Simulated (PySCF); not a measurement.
# C₇H₁₄O: magnetic properties

Wanted: magnetic properties for C₇H₁₄O (`CCO/C=C(/C)CC`).

Computed with PySCF 2.14.0 and routines of our own; the level stands in each step. Atoms count from 0.

## Step 1: The starting structure

22 atoms, charge 0, multiplicity 1; geometry from: GFN2-xTB.

## Step 2: Magnetic properties: GIAO HF/pcSseg-1

What the job is given:

```
{"job": {"kind": "mag", "xc": "HF", "basis": "pcSseg-1", "isotopologues": 2}, "charge": 0, "multiplicity": 1}
C      3.380983    -0.577585    -0.731632
C      2.455641     0.442810    -0.088053
O      1.125171     0.005943    -0.257266
C      0.156804     0.889932     0.134840
C     -1.140374     0.609514     0.063643
C     -2.175661     1.605547     0.488164
C     -1.630553    -0.727002    -0.422380
C     -1.956689    -1.664069     0.741831
H      3.246176    -1.547855    -0.261696
H      4.415323    -0.265306    -0.617580
H      3.149686    -0.670894    -1.789384
H      2.684502     0.539611     0.984509
H      2.593796     1.428201    -0.557498
H      0.511888     1.848679     0.498444
H     -2.779454     1.205420     1.302002
H     -1.716015     2.532344     0.821610
H     -2.846300     1.827949    -0.341739
H     -0.853922    -1.182617    -1.037506
H     -2.525162    -0.588041    -1.034244
H     -2.753862    -1.254075     1.358126
H     -2.276559    -2.634666     0.369305
H     -1.075830    -1.804454     1.363569
```

Level: GIAO HF/pcSseg-1 magnetisability, rotational g tensor and spin-rotation constants, non-relativistic, gas phase.

Command:

```bash
> OMP_NUM_THREADS=1 python excited_run.py task.json out
```

This one command runs all jobs of the session in turn.

What it wrote:

```text
final grid: 164872 points
cycle   1  E = -347.8979264896  dE =  1.671e+00  |g| = 6.009e-01  |ddm| = 3.883e+00
cycle   2  E = -347.9905466506  dE = -9.262e-02  |g| = 2.627e-01  |ddm| = 6.513e-01
cycle   3  E = -348.0038022062  dE = -1.326e-02  |g| = 9.215e-02  |ddm| = 2.384e-01
cycle   4  E = -348.0057561356  dE = -1.954e-03  |g| = 1.631e-02  |ddm| = 8.763e-02
cycle   5  E = -348.0058351063  dE = -7.897e-05  |g| = 4.663e-03  |ddm| = 2.152e-02
cycle   6  E = -348.0058432999  dE = -8.194e-06  |g| = 1.403e-03  |ddm| = 6.699e-03
cycle   7  E = -348.0058446538  dE = -1.354e-06  |g| = 6.968e-04  |ddm| = 2.888e-03
cycle   8  E = -348.0058448896  dE = -2.358e-07  |g| = 2.000e-04  |ddm| = 1.275e-03
cycle   9  E = -348.0058449231  dE = -3.351e-08  |g| = 6.765e-05  |ddm| = 5.951e-04
cycle  10  E = -348.0058449258  dE = -2.713e-09  |g| = 2.123e-05  |ddm| = 1.700e-04
cycle  11  E = -348.0058449261  dE = -3.191e-10  |g| = 7.721e-06  |ddm| = 5.522e-05
converged SCF energy = -348.0058449261

Magnetisability tensor (1e-30 J/T^2)
    -1451.54       17.58       11.67
       17.58    -1404.79       57.00
       11.67       57.00    -1497.70
isotropic -1451.35   principal values   -1524.91  -1456.92  -1372.21
isotropic susceptibility -87.402 1e-6 cm^3/mol

Inertial axes            a          b          c
rot. const./GHz      3.4832     0.9955     0.8271
chi total           -87.730    -84.197    -90.279
chi diamagnetic    -494.612  -1392.519  -1657.434
chi paramagnetic    406.882   1308.322   1567.155
quadrupole/D A        5.341     -1.064     -4.277
g nuclear            0.6573     0.6096     0.6101
g electronic        -0.6658    -0.6119    -0.6089
g total             -0.0085    -0.0023     0.0012

Spin-rotation constants (kHz, H = +C I.J)
atom  isotope        aa         bb         cc
  8     1H       -0.373      0.000     -0.072
  9     1H        0.004     -0.100     -0.091
 10     1H       -0.383     -0.107      0.019
 11     1H       -0.362     -0.103      0.039
 12     1H       -0.341      0.011     -0.064
 13     1H       -0.306      0.060     -0.079
 14     1H       -0.154     -0.093     -0.042
 15     1H       -0.321      0.000     -0.086
 16     1H       -0.260     -0.104     -0.013
 17     1H       -0.074     -0.066     -0.064
 18     1H       -0.137     -0.107     -0.041
 19     1H       -0.065     -0.091     -0.073
 20     1H       -0.372      0.004     -0.080
 21     1H       -0.172     -0.106     -0.038
  0    13C*       0.425      0.129      0.116
  1    13C*       0.552      0.205      0.187
  2    17O*      -0.441     -0.101     -0.069
  3    13C*       0.959      0.448      0.206
  4    13C*       1.168      0.399      0.120
  5    13C*       0.460      0.126      0.112
  6    13C*       0.529      0.137      0.106
  7    13C*       0.477      0.127      0.097
* in the singly substituted isotopologue

Isotopologues: g along a, b, c
2H    at 8,9,10,11,12,1    -0.0065    -0.0019     0.0010
13C   at 0                 -0.0084    -0.0023     0.0011
```

Wall time 18 s (1 thread of Arm Neoverse V2, shared host); peak memory 1 GiB.

Key values:

| quantity | value |
| --- | --- |
| magnetisability | -1451·10⁻³⁰ J/T² |
| molar susceptibility | -87.4·10⁻⁶ cm³/mol |
| rotational g (a, b, c) | -0.0085, -0.0023, 0.0012 |

## Step 3: Magnetic properties: GIAO OLYP/pcSseg-1

The job, as its differences from that of step 2:

```diff
@@ -1,2 +1,2 @@
-{"job": {"kind": "mag", "xc": "HF", "basis": "pcSseg-1", "isotopologues": 2}, "charge": 0, "multiplicity": 1}
+{"job": {"kind": "mag", "xc": "OLYP", "basis": "pcSseg-1", "scf": {"aux": "def2-qzvpp-jkfit"}}, "charge": 0, "multiplicity": 1}
 C      3.380983    -0.577585    -0.731632
```

Method: GIAO OLYP/pcSseg-1 magnetisability, rotational g tensor and spin-rotation constants, non-relativistic, gas phase.

What it wrote:

```text
final grid: 164872 points
cycle   1  E = -350.0222828385  dE =  5.807e-01  |g| = 7.899e-01  |ddm| = 4.067e+00
cycle   2  E = -349.7307053347  dE =  2.916e-01  |g| = 1.376e+00  |ddm| = 2.620e+00
cycle   3  E = -350.1691848847  dE = -4.385e-01  |g| = 2.004e-01  |ddm| = 1.926e+00
cycle   4  E = -350.1765481091  dE = -7.363e-03  |g| = 6.657e-02  |ddm| = 1.954e-01
cycle   5  E = -350.1771958977  dE = -6.478e-04  |g| = 3.460e-02  |ddm| = 8.150e-02
cycle   6  E = -350.1774645810  dE = -2.687e-04  |g| = 1.344e-02  |ddm| = 4.584e-02
cycle   7  E = -350.1775122489  dE = -4.767e-05  |g| = 1.388e-03  |ddm| = 1.352e-02
cycle   8  E = -350.1775126324  dE = -3.835e-07  |g| = 5.884e-04  |ddm| = 1.980e-03
cycle   9  E = -350.1775127142  dE = -8.182e-08  |g| = 1.408e-04  |ddm| = 6.131e-04
cycle  10  E = -350.1775127193  dE = -5.062e-09  |g| = 2.468e-05  |ddm| = 1.942e-04
cycle  11  E = -350.1775127194  dE = -1.100e-10  |g| = 1.330e-05  |ddm| = 4.164e-05
converged SCF energy = -350.1775127194

Magnetisability tensor (1e-30 J/T^2)
    -1367.78       17.09       10.54
       17.09    -1344.90       63.10
       10.54       63.10    -1448.93
isotropic -1387.20   principal values   -1478.73  -1374.45  -1308.43
isotropic susceptibility -83.539 1e-6 cm^3/mol

Inertial axes            a          b          c
rot. const./GHz      3.4832     0.9955     0.8271
chi total           -82.716    -80.555    -87.347
chi diamagnetic    -493.940  -1391.905  -1657.359
chi paramagnetic    411.225   1311.350   1570.012
quadrupole/D A        4.971     -1.336     -3.634
g nuclear            0.6573     0.6096     0.6101
g electronic        -0.6729    -0.6133    -0.6100
g total             -0.0156    -0.0037     0.0001

Spin-rotation constants (kHz, H = +C I.J)
atom  isotope        aa         bb         cc
  8     1H       -0.368      0.003     -0.073
  9     1H        0.027     -0.100     -0.090
 10     1H       -0.379     -0.109      0.022
 11     1H       -0.346     -0.100      0.047
 12     1H       -0.323      0.018     -0.061
 13     1H       -0.276      0.061     -0.078
 14     1H       -0.140     -0.090     -0.039
 15     1H       -0.315      0.006     -0.087
 16     1H       -0.252     -0.103     -0.009
 17     1H       -0.046     -0.065     -0.064
 18     1H       -0.109     -0.106     -0.039
 19     1H       -0.050     -0.090     -0.072
 20     1H       -0.369      0.009     -0.080
 21     1H       -0.162     -0.107     -0.036
  0    13C*       0.489      0.142      0.129
  1    13C*       0.631      0.237      0.215
  2    17O*      -0.691     -0.151     -0.103
  3    13C*       1.025      0.427      0.229
  4    13C*       1.222      0.374      0.138
  5    13C*       0.517      0.147      0.129
  6    13C*       0.636      0.158      0.123
  7    13C*       0.537      0.144      0.109
* in the singly substituted isotopologue
```

Run time: 38 s. Hardware: 1 thread of Arm Neoverse V2, shared host; peak memory 0.73 GiB.

Key values:

| quantity | value |
| --- | --- |
| magnetisability | -1387·10⁻³⁰ J/T² |
| molar susceptibility | -83.5·10⁻⁶ cm³/mol |
| rotational g (a, b, c) | -0.0156, -0.0037, 0.0001 |

## Step 4: Magnetic properties: GIAO wB97X/3-21G

The job, as its differences from that of step 3:

```diff
@@ -1,4 +1,4 @@
-{"job": {"kind": "mag", "xc": "OLYP", "basis": "pcSseg-1", "scf": {"aux": "def2-qzvpp-jkfit"}}, "charge": 0, "multiplicity": 1}
+{"job": {"kind": "mag", "xc": "wB97X", "basis": "3-21G", "scf": {"max_cycle": 94}}, "charge": 0, "multiplicity": 1}
 C      3.380983    -0.577585    -0.731632
-C      2.455641     0.442810    -0.088053
+C      2.918312    -0.067388    -0.409842
 O      1.125171     0.005943    -0.257266
```

Method: GIAO wB97X/3-21G magnetisability, rotational g tensor and spin-rotation constants, non-relativistic, gas phase.

What it wrote:

```text
final grid: 164872 points
cycle   1  E = -346.4113524459  dE =  3.394e+00  |g| = 9.037e-01  |ddm| = 5.059e+00
cycle   2  E = -346.2867044414  dE =  1.246e-01  |g| = 1.265e+00  |ddm| = 5.309e+00
cycle   3  E = -346.5956288664  dE = -3.089e-01  |g| = 1.783e-01  |ddm| = 3.424e+00
cycle   4  E = -346.6020416534  dE = -6.413e-03  |g| = 7.703e-02  |ddm| = 4.184e-01
cycle   5  E = -346.6036805437  dE = -1.639e-03  |g| = 1.553e-02  |ddm| = 2.516e-01
cycle   6  E = -346.6038039317  dE = -1.234e-04  |g| = 6.114e-03  |ddm| = 5.136e-02
cycle   7  E = -346.6038330377  dE = -2.911e-05  |g| = 2.109e-03  |ddm| = 5.496e-02
cycle   8  E = -346.6038374545  dE = -4.417e-06  |g| = 9.183e-04  |ddm| = 1.921e-02
cycle   9  E = -346.6038381011  dE = -6.466e-07  |g| = 3.046e-04  |ddm| = 6.061e-03
cycle  10  E = -346.6038381894  dE = -8.829e-08  |g| = 8.851e-05  |ddm| = 1.757e-03
cycle  11  E = -346.6038382036  dE = -1.425e-08  |g| = 3.512e-05  |ddm| = 7.259e-04
cycle  12  E = -346.6038382049  dE = -1.269e-09  |g| = 1.852e-05  |ddm| = 2.377e-04
cycle  13  E = -346.6038382053  dE = -3.547e-10  |g| = 5.482e-06  |ddm| = 1.265e-04
converged SCF energy = -346.6038382053

Magnetisability tensor (1e-30 J/T^2)
    -1165.96       60.91       36.29
       60.91    -1291.21       35.67
       36.29       35.67    -1372.22
isotropic -1276.47   principal values   -1386.57  -1310.89  -1131.94
isotropic susceptibility -76.871 1e-6 cm^3/mol

Inertial axes            a          b          c
rot. const./GHz      3.5905     0.9365     0.7886
chi total           -71.739    -77.142    -81.730
chi diamagnetic    -484.554  -1442.690  -1703.434
chi paramagnetic    412.815   1365.548   1621.704
quadrupole/D A       24.309    -11.263    -13.046
g nuclear            0.6621     0.6034     0.6052
g electronic        -0.6963    -0.6008    -0.6008
g total             -0.0342     0.0027     0.0043

Spin-rotation constants (kHz, H = +C I.J)
atom  isotope        aa         bb         cc
  8     1H       -0.240      0.028     -0.053
  9     1H        0.157     -0.080     -0.067
 10     1H       -0.246     -0.083      0.039
 11     1H       -0.062     -0.011      0.010
 12     1H       -0.066      0.020     -0.022
 13     1H       -0.294      0.053     -0.076
 14     1H       -0.181     -0.091     -0.044
 15     1H       -0.354     -0.008     -0.087
 16     1H       -0.293     -0.105     -0.013
 17     1H       -0.052     -0.075     -0.066
 18     1H       -0.147     -0.110     -0.042
 19     1H       -0.061     -0.097     -0.073
 20     1H       -0.405     -0.004     -0.081
 21     1H       -0.180     -0.109     -0.039
  0    13C*       0.332      0.075      0.078
  1    13C*       0.381      0.149      0.188
  2    17O*      -0.872     -0.367     -0.214
  3    13C*       0.933      0.333      0.148
  4    13C*       0.906      0.249      0.094
  5    13C*       0.366      0.092      0.086
  6    13C*       0.446      0.099      0.080
  7    13C*       0.382      0.090      0.071
* in the singly substituted isotopologue
```

Run time: 17 s. Hardware: 1 thread of Arm Neoverse V2, shared host; peak memory 0.6 GiB.

A normal end doesn't make this result sound: one atom of the first bond was moved so that the bond is 0.5 times as long.

## Step 5: The levels compared

| level | ξ (10⁻³⁰ J/T²) | g(a) | g(b) | gap (eV) | functions | time |
| --- | --- | --- | --- | --- | --- | --- |
| GIAO HF/pcSseg-1 | -1451 | -0.0085 | -0.0023 | 12.88 | 206 | 18 s |
| GIAO OLYP/pcSseg-1 | -1387 | -0.0156 | -0.0037 | 4.83 | 206 | 38 s |

## Step 6: Outcome

| quantity | value |
| --- | --- |
| magnetisability (step 2, GIAO HF/pcSseg-1) | -1451·10⁻³⁰ J/T² |
| molar susceptibility (step 2, GIAO HF/pcSseg-1) | -87.4·10⁻⁶ cm³/mol |
| rotational g (a, b, c) (step 2, GIAO HF/pcSseg-1) | -0.0085, -0.0023, 0.0012 |
| magnetisability over the levels | -1451 to -1387·10⁻³⁰ J/T² |
| runs | 0 failed, 1 ended on unsound input |

**Reading.** The magnetisability spreads by 4.5 % over 2 levels, from GIAO HF/pcSseg-1 (18 s) to GIAO OLYP/pcSseg-1 (38 s); the runs took 18 s to 38 s. Two levels can agree by chance, so this spread shows no convergence. Vibrational averaging and real surroundings are missing from these values.
